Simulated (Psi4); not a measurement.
# CaI (SMILES [Ca][I]): UCAM-B3LYP/def2-SVPD (core potential, sweep point 2)

Aim: the vertical electron affinity of CaI at UCAM-B3LYP/def2-SVPD (core potential, sweep point 2), from 2 runs. 

The results are computed with Psi4 1.11.

## 1. The molecule

CaI: 2 atoms, total charge 0, spin state doublet. As SMILES, `[Ca][I]`. The shape comes from GFN2-xTB, which is rough for such elements, and wasn't checked as a minimum.

Bond lengths: Ca1–I2 2.927 Å.

## 2. A single-point energy at UCAM-B3LYP/def2-SVPD (core potential, sweep point 2)

Contents of run.py:

```python
import psi4

psi4.set_memory('1600 MB')
psi4.set_num_threads(1)
psi4.core.set_output_file('psi4.out', False)

mol = psi4.geometry("""
0 2
Ca     0.00000000     0.00000000     0.00000000
I      0.00000000     0.00000000     5.53160631
units au
symmetry c1
""")

options = {'basis': 'def2-SVPD', 'reference': 'uks', 'puream': True, 'scf_type': 'pk', 'dft_radial_points': 99, 'dft_spherical_points': 590, 'maxiter': 150}
psi4.set_options(options)

E, wfn = psi4.energy("cam-b3lyp", return_wfn=True)
print(f'total energy {E:.8f} hartree = {E * 27.211386:.5f} eV')
```

Run with:

```sh
$ python run.py
```

psi4.out (excerpt; [...] marks lines left out):

```text
[...]
    !!!  WARNING: ECP capability is in beta. Please check occupations closely.  !!!
[...]
  Running in c1 symmetry.
[...]
  Nuclear repulsion =   90.389657538733985
[...]
  Multiplicity = 2
[...]
  Nalpha       = 23
  Nbeta        = 22
[...]
    Number of basis functions: 62
[...]
   @UKS iter   1:  -974.62793440111511   -2.06407e+00   1.47323e-02 ADIIS/DIIS
[...]
   @UKS iter  11:  -975.28872718296452   -2.25044e-07   5.93991e-07 DIIS
[...]
   @S^2 Observed:                7.503754536E-01
[...]
    Orbital Energies [Eh]
    ---------------------
    Alpha Occupied:
       1A   -145.486880     2A    -15.547764     3A    -12.684658
       4A    -12.684658     5A    -12.683224     6A     -6.863750
       7A     -4.884978     8A     -4.881681     9A     -4.881681
      10A     -1.936547    11A     -1.932343    12A     -1.931298
      13A     -1.931298    14A     -1.928310    15A     -1.928309
      16A     -1.203656    17A     -1.203654    18A     -1.200606
      19A     -0.716976    20A     -0.326079    21A     -0.293160
      22A     -0.293159    23A     -0.205239
    Alpha Virtual:
      24A     -0.025902    25A     -0.025899    26A     -0.015371
[...]
  @UKS Final Energy:  -975.28872718296452
   => Energetics <=
    Nuclear Repulsion Energy =             90.3896575387339851
    One-Electron Energy =               -1626.2524104850547246
    Two-Electron Energy =                 604.6262412023597790
    DFT Exchange-Correlation Energy =     -44.0522154390034189
    Empirical Dispersion Energy =           0.0000000000000000
    VV10 Nonlocal Energy =                  0.0000000000000000
    Total Energy =                       -975.2887271829645215
[...]
 Multipole Moments:
 ------------------------------------------------------------------------------------
     Multipole            Electronic (a.u.)      Nuclear  (a.u.)        Total (a.u.)
 ------------------------------------------------------------------------------------
 L = 1.  Multiply by 2.5417464519 to convert [e a0] to [Debye]
 Dipole X            :          0.0000224            0.0000000            0.0000224
 Dipole Y            :         -0.0000139            0.0000000           -0.0000139
 Dipole Z            :         49.0008852          -51.0183281           -2.0174429
 Magnitude           :                                                    2.0174429
[...]
```

The script printed:

```text
total energy -975.28872718 hartree = -26538.95802 eV
```

Run time: 6.9 s. Hardware: 1 thread of Intel Xeon 6975P-C (Granite Rapids), shared host; peak memory 0.42 GiB.

## 3. The singlet anion, same level

Contents of cai.py:

```python
import psi4

psi4.set_memory(1600000000)
psi4.set_num_threads(1)
psi4.set_output_file('output.dat', False)

geom = psi4.geometry("""
-1 1
Ca     0.00000000     0.00000000     0.00000000
I      0.00000000     0.00000000     5.53160631
units au
symmetry c1
""")

psi4.set_options({
    'basis': 'def2-SVPD',
    'puream': True,
    'scf_type': 'pk',
    'dft_radial_points': 99,
    'dft_spherical_points': 590,
})

result, w = psi4.energy("cam-b3lyp", return_wfn=True)
print(f'cam-b3lyp energy: {result:.10f} Eh')
```

Run with:

```sh
$ python cai.py
```

output.dat (excerpt; [...] marks lines left out):

```text
[...]
    !!!  WARNING: ECP capability is in beta. Please check occupations closely.  !!!
[...]
  Running in c1 symmetry.
[...]
  Nuclear repulsion =   90.389657538733985
[...]
  Multiplicity = 1
[...]
  Nalpha       = 23
  Nbeta        = 23
[...]
    Number of basis functions: 62
[...]
   @RKS iter   1:  -974.50008697291355   -1.93623e+00   1.59500e-02 ADIIS/DIIS
[...]
   @RKS iter  11:  -975.33747694897875   -1.54724e-08   4.50650e-07 DIIS
[...]
    Orbital Energies [Eh]
    ---------------------
    Doubly Occupied:
       1A   -145.293189     2A    -15.355480     3A    -12.492493
       4A    -12.492493     5A    -12.490505     6A     -6.725644
       7A     -4.745883     8A     -4.744109     9A     -4.744109
      10A     -1.793761    11A     -1.792851    12A     -1.792851
      13A     -1.791114    14A     -1.791112    15A     -1.744819
      16A     -1.012238    17A     -1.012237    18A     -1.010471
      19A     -0.579870    20A     -0.185124    21A     -0.159288
      22A     -0.159288    23A     -0.027380
[...]
  @RKS Final Energy:  -975.33747694897875
   => Energetics <=
    Nuclear Repulsion Energy =             90.3896575387339851
    One-Electron Energy =               -1633.4511453622092176
    Two-Electron Energy =                 611.8483226139785529
    DFT Exchange-Correlation Energy =     -44.1243117394819819
    Empirical Dispersion Energy =           0.0000000000000000
    VV10 Nonlocal Energy =                  0.0000000000000000
    Total Energy =                       -975.3374769489787468
[...]
 Multipole Moments:
 ------------------------------------------------------------------------------------
     Multipole            Electronic (a.u.)      Nuclear  (a.u.)        Total (a.u.)
 ------------------------------------------------------------------------------------
 L = 1.  Multiply by 2.5417464519 to convert [e a0] to [Debye]
 Dipole X            :         -0.0000078            0.0000000           -0.0000078
 Dipole Y            :          0.0000504            0.0000000            0.0000504
 Dipole Z            :         53.7445626          -51.0183281            2.7262345
 Magnitude           :                                                    2.7262345
[...]
```

On the terminal:

```text
cam-b3lyp energy: -975.3374769490 Eh
```

Run time: 4.8 s. Hardware: 1 thread of Intel Xeon 6975P-C (Granite Rapids), shared host; peak memory 0.43 GiB.

## 4. Results

At UCAM-B3LYP/def2-SVPD (core potential, sweep point 2):

| quantity | value |
| --- | --- |
| doublet CaI: total energy | -975.28873 Eh |
| doublet CaI: dipole moment | 5.13 D |
| doublet CaI: HOMO energy (highest over α and β) | -5.58 eV |
| doublet CaI: LUMO energy (lowest over α and β) | -2.01 eV |
| doublet CaI: ⟨S²⟩ | 0.750 |
| singlet anion: total energy | -975.33748 Eh |
| singlet anion: HOMO energy | -0.75 eV |
| singlet anion: LUMO energy | 3.11 eV |
| singlet anion: HOMO–LUMO gap (to an unbound level, set by the basis) | 3.85 eV |
| vertical electron affinity (to the singlet anion) | 1.327 eV |

In words: At fixed nuclei the extra electron is bound by 1.33 eV (31 kcal/mol).
